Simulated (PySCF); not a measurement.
# C2H6O3Si: core binding energies at several levels of theory, part 3 of 4

PySCF 2.14.0. Atoms count from 0. The steps go on from the part before.

## Step 7: X-ray photoelectron lines: HF, X2C

What the job is given:

```
{"job": {"kind": "xps", "xc": "HF"}, "charge": 0, "multiplicity": 1}
C      2.123146    -0.057064     0.039862
C      0.663701    -0.283744     0.283444
O      0.226010    -1.031634     1.129160
O     -0.108035     0.427840    -0.538291
Si    -1.824657     0.470934    -0.560285
O     -2.404531    -0.595766     0.543453
H      2.718372    -0.652485     0.740350
H      2.367051    -0.329716    -0.997437
H      2.352494     1.012435     0.153350
H     -2.188474     1.879141    -0.254365
H     -2.208433     0.120809    -1.951916
H     -1.669006    -1.004102     1.039251
```

Level: delta-SCF UKS HF, pcX-2 on the ionised atom, pcseg-1 elsewhere, spin-free X2C.

Standard output:

```text
ground state, core basis on atom 0 (C), 149 functions
  cycle   1  E = -593.32786937  |g| = 8.90e-01
  cycle   2  E = -593.44291800  |g| = 5.81e-01
  cycle   3  E = -593.50410124  |g| = 7.76e-02
  cycle   4  E = -593.50595950  |g| = 3.55e-02
  cycle   5  E = -593.50626564  |g| = 8.50e-03
  cycle   6  E = -593.50630534  |g| = 3.78e-03
  cycle   7  E = -593.50631524  |g| = 1.25e-03
  cycle   8  E = -593.50631631  |g| = 3.96e-04
  E(ground) = -593.50631631 Eh
hole in C 1s of atom 0
  cycle   1  E = -582.24595640  |g| = 1.49e+00
  cycle   2  E = -582.61245709  |g| = 7.23e-01
  cycle   3  E = -582.77953685  |g| = 1.17e-01
  cycle   4  E = -582.78431039  |g| = 4.45e-02
  cycle   5  E = -582.78519456  |g| = 1.65e-02
  cycle   6  E = -582.78561745  |g| = 9.71e-03
  cycle   7  E = -582.78579948  |g| = 4.61e-03
  cycle   8  E = -582.78583945  |g| = 1.46e-03
  cycle   9  E = -582.78584356  |g| = 8.01e-04
  cycle  10  E = -582.78584509  |g| = 6.46e-04
  cycle  11  E = -582.78584686  |g| = 5.39e-04
  cycle  12  E = -582.78584907  |g| = 3.83e-04
  E(ion) = -582.78584907 Eh   <S^2> = 0.7831   hole on atom = 1.000   binding energy = 291.719 eV
ground state, core basis on atom 1 (C), 149 functions
  cycle   1  E = -593.51614661  |g| = 3.52e-02
  cycle   2  E = -593.51629360  |g| = 9.36e-03
  cycle   3  E = -593.51630680  |g| = 4.62e-03
  cycle   4  E = -593.51631071  |g| = 8.02e-04
  cycle   5  E = -593.51631088  |g| = 2.73e-04
  E(ground) = -593.51631088 Eh
hole in C 1s of atom 1
  cycle   1  E = -582.10502600  |g| = 1.49e+00
  cycle   2  E = -582.34324111  |g| = 9.47e-01
  cycle   3  E = -582.61064797  |g| = 2.26e-01
  cycle   4  E = -582.62861650  |g| = 6.89e-02
  cycle   5  E = -582.63107824  |g| = 2.82e-02
  cycle   6  E = -582.63249090  |g| = 2.58e-02
  cycle   7  E = -582.63395983  |g| = 2.46e-02
  cycle   8  E = -582.63405450  |g| = 2.47e-02
  cycle   9  E = -582.62875559  |g| = 1.93e-02
  cycle  10  E = -582.62668441  |g| = 1.44e-02
[... 30 cycles left out ...]
  cycle  41  E = -582.62606592  |g| = 4.43e-03
  cycle  42  E = -582.62601410  |g| = 4.28e-03
  cycle  43  E = -582.62579845  |g| = 4.17e-03
  cycle  44  E = -582.62561586  |g| = 4.60e-03
  cycle  45  E = -582.62576885  |g| = 4.10e-03
  cycle  46  E = -582.62573747  |g| = 4.12e-03
  cycle  47  E = -582.62585433  |g| = 4.06e-03
  cycle  48  E = -582.62634913  |g| = 5.52e-03
  cycle  49  E = -582.62581333  |g| = 3.98e-03
  cycle  50  E = -582.62582963  |g| = 3.98e-03
hole again with damping 0.5
  cycle   1  E = -582.10502600  |g| = 1.49e+00
  cycle   2  E = -582.34324111  |g| = 9.47e-01
  cycle   3  E = -582.62446084  |g| = 1.01e-01
  cycle   4  E = -582.62838510  |g| = 5.03e-02
  cycle   5  E = -582.62972390  |g| = 3.60e-02
  cycle   6  E = -582.63147498  |g| = 2.59e-02
  cycle   7  E = -582.63319061  |g| = 2.45e-02
  cycle   8  E = -582.63472926  |g| = 2.49e-02
  cycle   9  E = -582.63250712  |g| = 2.27e-02
  cycle  10  E = -582.62721836  |g| = 2.10e-02
[... 60 cycles left out ...]
  cycle  71  E = -582.62637662  |g| = 5.59e-03
  cycle  72  E = -582.62581062  |g| = 4.06e-03
  cycle  73  E = -582.62560568  |g| = 4.45e-03
  cycle  74  E = -582.62576219  |g| = 3.98e-03
  cycle  75  E = -582.62571754  |g| = 4.00e-03
  cycle  76  E = -582.62569180  |g| = 4.10e-03
  cycle  77  E = -582.62568882  |g| = 4.07e-03
  cycle  78  E = -582.62575015  |g| = 3.89e-03
  cycle  79  E = -582.62571116  |g| = 4.00e-03
  cycle  80  E = -582.62565339  |g| = 4.16e-03
hole again, all orbitals by overlap
  cycle   1  E = -582.10502600  |g| = 1.49e+00
  cycle   2  E = -582.34324111  |g| = 9.47e-01
  cycle   3  E = -582.62446084  |g| = 1.01e-01
  cycle   4  E = -582.62838510  |g| = 5.03e-02
  cycle   5  E = -582.62972390  |g| = 3.60e-02
  cycle   6  E = -582.63147498  |g| = 2.59e-02
  cycle   7  E = -582.63319061  |g| = 2.45e-02
  cycle   8  E = -582.63472926  |g| = 2.49e-02
  cycle   9  E = -582.63250712  |g| = 2.27e-02
  cycle  10  E = -582.62721836  |g| = 2.10e-02
[... 60 cycles left out ...]
  cycle  71  E = -582.62637662  |g| = 5.59e-03
  cycle  72  E = -582.62581062  |g| = 4.06e-03
  cycle  73  E = -582.62560568  |g| = 4.45e-03
  cycle  74  E = -582.62576219  |g| = 3.98e-03
  cycle  75  E = -582.62571754  |g| = 4.00e-03
  cycle  76  E = -582.62569180  |g| = 4.10e-03
  cycle  77  E = -582.62568882  |g| = 4.07e-03
  cycle  78  E = -582.62575015  |g| = 3.89e-03
  cycle  79  E = -582.62571116  |g| = 4.00e-03
  cycle  80  E = -582.62565339  |g| = 4.16e-03
  E(ion) = -582.62565339 Eh   <S^2> = 0.9658   hole on atom = 1.000   binding energy = 296.350 eV
ground state, core basis on atom 2 (O), 149 functions
  cycle   1  E = -593.53480096  |g| = 3.58e-02
  cycle   2  E = -593.53488460  |g| = 1.41e-02
  cycle   3  E = -593.53491174  |g| = 6.51e-03
  cycle   4  E = -593.53491887  |g| = 4.93e-04
  E(ground) = -593.53491887 Eh
hole in O 1s of atom 2
  cycle   1  E = -572.95726312  |g| = 2.20e+00
  cycle   2  E = -573.47129457  |g| = 1.19e+00
  cycle   3  E = -573.77254765  |g| = 1.27e-01
  cycle   4  E = -573.77762918  |g| = 4.53e-02
  cycle   5  E = -573.77851199  |g| = 1.69e-02
  cycle   6  E = -573.77878430  |g| = 7.26e-03
  cycle   7  E = -573.77883385  |g| = 2.48e-03
  cycle   8  E = -573.77884284  |g| = 1.10e-03
  cycle   9  E = -573.77884472  |g| = 5.61e-04
  cycle  10  E = -573.77884523  |g| = 2.84e-04
  E(ion) = -573.77884523 Eh   <S^2> = 0.7694   hole on atom = 1.000   binding energy = 537.590 eV
ground state, core basis on atom 3 (O), 149 functions
  cycle   1  E = -593.54141638  |g| = 5.51e-02
  cycle   2  E = -593.54168884  |g| = 3.12e-02
  cycle   3  E = -593.54185376  |g| = 7.42e-03
  cycle   4  E = -593.54186410  |g| = 7.82e-04
  cycle   5  E = -593.54186431  |g| = 3.37e-04
  E(ground) = -593.54186431 Eh
hole in O 1s of atom 3
  cycle   1  E = -572.92425036  |g| = 2.21e+00
  cycle   2  E = -573.41915734  |g| = 1.20e+00
  cycle   3  E = -573.73353285  |g| = 1.53e-01
  cycle   4  E = -573.73945481  |g| = 7.18e-02
  cycle   5  E = -573.74135447  |g| = 1.57e-02
  cycle   6  E = -573.74158835  |g| = 6.84e-03
  cycle   7  E = -573.74163910  |g| = 2.70e-03
  cycle   8  E = -573.74164880  |g| = 1.45e-03
  cycle   9  E = -573.74165274  |g| = 1.13e-03
  cycle  10  E = -573.74165709  |g| = 9.88e-04
  cycle  11  E = -573.74166512  |g| = 7.63e-04
  cycle  12  E = -573.74167412  |g| = 3.80e-04
  E(ion) = -573.74167412 Eh   <S^2> = 0.7702   hole on atom = 1.000   binding energy = 538.791 eV
ground state, core basis on atom 4 (Si), 160 functions
  cycle   1  E = -593.58929129  |g| = 9.01e-02
  cycle   2  E = -593.58985365  |g| = 3.39e-02
  cycle   3  E = -593.59002289  |g| = 1.29e-02
  cycle   4  E = -593.59005382  |g| = 1.77e-03
  cycle   5  E = -593.59005459  |g| = 6.98e-04
  cycle   6  E = -593.59005474  |g| = 1.88e-04
  E(ground) = -593.59005474 Eh
hole in Si 1s of atom 4
  cycle   1  E = -524.59114681  |g| = 4.31e+00
  cycle   2  E = -525.52157183  |g| = 9.91e-01
  cycle   3  E = -525.61267616  |g| = 1.16e-01
  cycle   4  E = -525.61629753  |g| = 4.85e-02
  cycle   5  E = -525.61719069  |g| = 8.07e-03
  cycle   6  E = -525.61724248  |g| = 3.48e-03
  cycle   7  E = -525.61725754  |g| = 1.76e-03
  cycle   8  E = -525.61726212  |g| = 9.24e-04
  cycle   9  E = -525.61726360  |g| = 4.09e-04
  E(ion) = -525.61726360 Eh   <S^2> = 0.7539   hole on atom = 1.000   binding energy = 1849.634 eV
hole in Si 2p of atom 4
  cycle   1  E = -589.30853841  |g| = 1.20e+00
  cycle   2  E = -589.58027919  |g| = 3.89e-01
  cycle   3  E = -589.60780714  |g| = 5.35e-02
  cycle   4  E = -589.60880590  |g| = 2.37e-02
  cycle   5  E = -589.60908261  |g| = 6.67e-03
  cycle   6  E = -589.60913443  |g| = 3.35e-03
  cycle   7  E = -589.60915309  |g| = 1.62e-03
  cycle   8  E = -589.60915770  |g| = 7.80e-04
  cycle   9  E = -589.60915865  |g| = 3.37e-04
  E(ion) = -589.60915865 Eh   <S^2> = 0.7560   hole on atom = 1.002   binding energy = 108.326 eV
  2p3/2 = 108.099 eV   2p1/2 = 108.694 eV
ground state, core basis on atom 5 (O), 149 functions
  cycle   1  E = -593.54065307  |g| = 3.61e-02
  cycle   2  E = -593.54076833  |g| = 7.66e-03
  cycle   3  E = -593.54077690  |g| = 4.36e-03
  cycle   4  E = -593.54078009  |g| = 5.32e-04
  cycle   5  E = -593.54078023  |g| = 1.71e-04
  E(ground) = -593.54078023 Eh
hole in O 1s of atom 5
  cycle   1  E = -572.97309695  |g| = 2.20e+00
  cycle   2  E = -573.50796208  |g| = 1.13e+00
  cycle   3  E = -573.77209568  |g| = 9.84e-02
  cycle   4  E = -573.77480103  |g| = 2.18e-02
  cycle   5  E = -573.77511428  |g| = 1.30e-02
  cycle   6  E = -573.77525256  |g| = 4.76e-03
  cycle   7  E = -573.77527725  |g| = 1.25e-03
  cycle   8  E = -573.77527898  |g| = 5.14e-04
  cycle   9  E = -573.77527923  |g| = 2.44e-04
  E(ion) = -573.77527923 Eh   <S^2> = 0.7675   hole on atom = 1.000   binding energy = 537.847 eV
```


Why it failed: The run did not converge. Numbers from the part that failed are no properties of the molecule.

## Step 8: Core holes by ΔSCF: SCAN, X2C

The job, as its differences from that of step 7:

```diff
@@ -1,2 +1,2 @@
-{"job": {"kind": "xps", "xc": "HF"}, "charge": 0, "multiplicity": 1}
+{"job": {"kind": "xps", "basis": "pcX-1"}, "charge": 0, "multiplicity": 1}
 C      2.123146    -0.057064     0.039862
```

Level: delta-SCF UKS SCAN, pcX-1 on the ionised atom, pcseg-1 elsewhere, spin-free X2C.

Standard output:

```text
ground state, core basis on atom 0 (C), 128 functions
  cycle   1  E = -595.40642392  |g| = 1.06e+00
  cycle   2  E = -594.80630838  |g| = 2.03e+00
  cycle   3  E = -595.58694393  |g| = 4.00e-01
  cycle   4  E = -595.61752584  |g| = 1.25e-01
  cycle   5  E = -595.62006208  |g| = 4.42e-02
  cycle   6  E = -595.62047869  |g| = 1.03e-02
  cycle   7  E = -595.62049650  |g| = 5.53e-03
  cycle   8  E = -595.62050081  |g| = 1.28e-03
  cycle   9  E = -595.62050139  |g| = 1.22e-04
  E(ground) = -595.66714099 Eh
hole in C 1s of atom 0
  cycle   1  E = -584.35542740  |g| = 1.50e+00
  cycle   2  E = -583.69825650  |g| = 1.81e+00
  cycle   3  E = -584.78352083  |g| = 5.55e-01
  cycle   4  E = -584.80302595  |g| = 5.08e-01
  cycle   5  E = -584.89670003  |g| = 1.34e-01
  cycle   6  E = -584.90277446  |g| = 5.53e-02
  cycle   7  E = -584.90389796  |g| = 7.97e-03
  cycle   8  E = -584.90391848  |g| = 5.27e-03
  cycle   9  E = -584.90392937  |g| = 1.99e-03
  cycle  10  E = -584.90393384  |g| = 7.53e-04
  cycle  11  E = -584.90393352  |g| = 2.98e-04
  E(ion) = -584.95025371 Eh   <S^2> = 0.7667   hole on atom = 1.000   binding energy = 291.621 eV
ground state, core basis on atom 1 (C), 128 functions
  cycle   1  E = -595.61954260  |g| = 4.71e-02
  cycle   2  E = -595.61908292  |g| = 6.50e-02
  cycle   3  E = -595.61992946  |g| = 1.96e-02
  cycle   4  E = -595.61999901  |g| = 5.77e-03
  cycle   5  E = -595.62000370  |g| = 1.81e-03
  cycle   6  E = -595.62000481  |g| = 2.96e-04
  E(ground) = -595.66649802 Eh
hole in C 1s of atom 1
  cycle   1  E = -584.22561841  |g| = 1.50e+00
  cycle   2  E = -581.72311723  |g| = 2.54e+00
  cycle   3  E = -584.47261866  |g| = 8.03e-01
  cycle   4  E = -584.64890985  |g| = 5.54e-01
  cycle   5  E = -584.70188637  |g| = 4.00e-01
  cycle   6  E = -584.74047982  |g| = 2.34e-01
  cycle   7  E = -584.76712429  |g| = 2.50e-02
  cycle   8  E = -584.76744025  |g| = 1.16e-02
  cycle   9  E = -584.76750265  |g| = 4.70e-03
  cycle  10  E = -584.76751619  |g| = 1.74e-03
  cycle  11  E = -584.76751843  |g| = 8.70e-04
  cycle  12  E = -584.76751988  |g| = 3.17e-04
  E(ion) = -584.81284431 Eh   <S^2> = 0.7863   hole on atom = 1.000   binding energy = 295.343 eV
ground state, core basis on atom 2 (O), 128 functions
  cycle   1  E = -595.62340745  |g| = 4.10e-02
  cycle   2  E = -595.62306393  |g| = 5.35e-02
  cycle   3  E = -595.62362899  |g| = 1.80e-02
  cycle   4  E = -595.62367515  |g| = 8.57e-03
  cycle   5  E = -595.62368722  |g| = 2.63e-03
  cycle   6  E = -595.62368941  |g| = 2.34e-04
  E(ground) = -595.66741269 Eh
hole in O 1s of atom 2
  cycle   1  E = -575.02353302  |g| = 2.22e+00
  cycle   2  E = -574.08279702  |g| = 2.35e+00
  cycle   3  E = -575.62059887  |g| = 6.94e-01
  cycle   4  E = -575.70729674  |g| = 5.85e-01
  cycle   5  E = -575.83105997  |g| = 1.44e-01
  cycle   6  E = -575.83821276  |g| = 6.42e-02
  cycle   7  E = -575.83973628  |g| = 1.74e-02
  cycle   8  E = -575.83985315  |g| = 5.70e-03
  cycle   9  E = -575.83986660  |g| = 1.27e-03
  cycle  10  E = -575.83986696  |g| = 3.45e-04
  E(ion) = -575.88594512 Eh   <S^2> = 0.7631   hole on atom = 1.000   binding energy = 538.281 eV
ground state, core basis on atom 3 (O), 128 functions
  cycle   1  E = -595.62424152  |g| = 3.38e-02
  cycle   2  E = -595.62348378  |g| = 6.87e-02
  cycle   3  E = -595.62436130  |g| = 9.50e-03
  cycle   4  E = -595.62437533  |g| = 3.75e-03
  cycle   5  E = -595.62438057  |g| = 4.99e-04
  E(ground) = -595.66833662 Eh
hole in O 1s of atom 3
  cycle   1  E = -574.98302452  |g| = 2.23e+00
  cycle   2  E = -573.92074150  |g| = 2.54e+00
  cycle   3  E = -575.41574997  |g| = 9.74e-01
  cycle   4  E = -575.63407260  |g| = 6.57e-01
  cycle   5  E = -575.79450028  |g| = 1.22e-01
  cycle   6  E = -575.79786016  |g| = 8.21e-02
  cycle   7  E = -575.80037121  |g| = 1.46e-02
  cycle   8  E = -575.80045481  |g| = 4.95e-03
  cycle   9  E = -575.80046698  |g| = 8.49e-04
  cycle  10  E = -575.80046697  |g| = 3.77e-04
  E(ion) = -575.84546340 Eh   <S^2> = 0.7616   hole on atom = 1.000   binding energy = 539.408 eV
ground state, core basis on atom 4 (Si), 140 functions
  cycle   1  E = -595.72045383  |g| = 1.85e-01
  cycle   2  E = -595.72019850  |g| = 6.20e-02
  cycle   3  E = -595.71940804  |g| = 8.41e-02
  cycle   4  E = -595.72067452  |g| = 1.95e-02
  cycle   5  E = -595.72072504  |g| = 9.01e-03
  cycle   6  E = -595.72074243  |g| = 5.84e-04
  cycle   7  E = -595.72074241  |g| = 1.05e-04
  E(ground) = -595.72637575 Eh
hole in Si 1s of atom 4
  cycle   1  E = -526.73825910  |g| = 4.35e+00
  cycle   2  E = -525.63610671  |g| = 2.51e+00
  cycle   3  E = -524.70956991  |g| = 2.11e+00
  cycle   4  E = -527.68018517  |g| = 4.38e-01
  cycle   5  E = -527.72458921  |g| = 3.51e-01
  cycle   6  E = -527.76966419  |g| = 1.25e-01
  cycle   7  E = -527.77543468  |g| = 3.83e-02
  cycle   8  E = -527.77591061  |g| = 2.16e-02
  cycle   9  E = -527.77608472  |g| = 3.43e-03
  cycle  10  E = -527.77609038  |g| = 1.59e-03
  cycle  11  E = -527.77609153  |g| = 4.71e-04
  E(ion) = -527.78992588 Eh   <S^2> = 0.7520   hole on atom = 1.000   binding energy = 1848.645 eV
hole in Si 2p of atom 4
  cycle   1  E = -591.39688499  |g| = 1.23e+00
  cycle   2  E = -591.11014950  |g| = 1.22e+00
  cycle   3  E = -591.58101733  |g| = 5.10e-01
  cycle   4  E = -591.68312097  |g| = 2.29e-01
  cycle   5  E = -591.69627552  |g| = 1.33e-01
  cycle   6  E = -591.70323450  |g| = 2.84e-02
  cycle   7  E = -591.70355052  |g| = 8.98e-03
  cycle   8  E = -591.70357937  |g| = 3.00e-03
  cycle   9  E = -591.70358299  |g| = 1.13e-03
  cycle  10  E = -591.70358390  |g| = 5.32e-04
  cycle  11  E = -591.70358470  |g| = 1.29e-04
  E(ion) = -591.71927857 Eh   <S^2> = 0.7511   hole on atom = 1.003   binding energy = 109.039 eV
  2p3/2 = 108.751 eV   2p1/2 = 109.379 eV
ground state, core basis on atom 5 (O), 128 functions
  cycle   1  E = -595.62251040  |g| = 3.64e-02
  cycle   2  E = -595.62258994  |g| = 2.46e-02
  cycle   3  E = -595.62274053  |g| = 8.46e-03
  cycle   4  E = -595.62275067  |g| = 4.46e-03
  cycle   5  E = -595.62275531  |g| = 1.29e-03
  cycle   6  E = -595.62275549  |g| = 4.92e-04
  E(ground) = -595.66647535 Eh
hole in O 1s of atom 5
  cycle   1  E = -575.03089367  |g| = 2.21e+00
  cycle   2  E = -574.46017249  |g| = 2.21e+00
  cycle   3  E = -575.72667596  |g| = 5.35e-01
  cycle   4  E = -575.75097883  |g| = 4.47e-01
  cycle   5  E = -575.82111661  |g| = 1.55e-01
  cycle   6  E = -575.82967301  |g| = 5.80e-02
  cycle   7  E = -575.83085271  |g| = 1.63e-02
  cycle   8  E = -575.83095802  |g| = 4.59e-03
  cycle   9  E = -575.83096811  |g| = 7.02e-04
  cycle  10  E = -575.83096896  |g| = 3.59e-04
  E(ion) = -575.87620004 Eh   <S^2> = 0.7612   hole on atom = 1.000   binding energy = 538.521 eV
```


Binding energies by hole, beside the orbital energy of the ground state; the difference holds orbital relaxation and, for a density functional, its self-interaction error:

```tsv
hole	stands for	environment	ΔSCF (eV; 2p as the shell's mean)	−ε (eV)	⟨S²⟩
C1s on C0	C0	methyl carbon α to a carbonyl	291.62	274.2	0.767
C1s on C1	C1	carbonyl carbon	295.34	277.7	0.786
O1s on O2	O2	carbonyl oxygen	538.28	516.5	0.763
O1s on O3	O3	oxygen bonded to C, Si	539.41	517.6	0.762
Si1s on Si4	Si4	silicon bonded to 2 O, 2 H	1848.64	1794.9	0.752
Si2p on Si4	Si4	silicon bonded to 2 O, 2 H	108.96	97.7	0.751
O1s on O5	O5	oxygen bonded to Si, H	538.52	516.3	0.761
```

With the spin-orbit splitting: Si4 2p3/2 108.75, 2p1/2 109.38 eV. The table gives each 2p level as the mean over the whole 2p shell (two parts 2p3/2, one part 2p1/2), which differs a little from the single hole in the log.

[end of part 3 of 4]

Run times: 9 timed runs behind this (inputs of 12 atoms; 1 unconverged or failed) lasted 28 to 79 s of wall time each (median 45 s), on one thread of Arm Neoverse V1. The hosts were shared, so the times are rough.
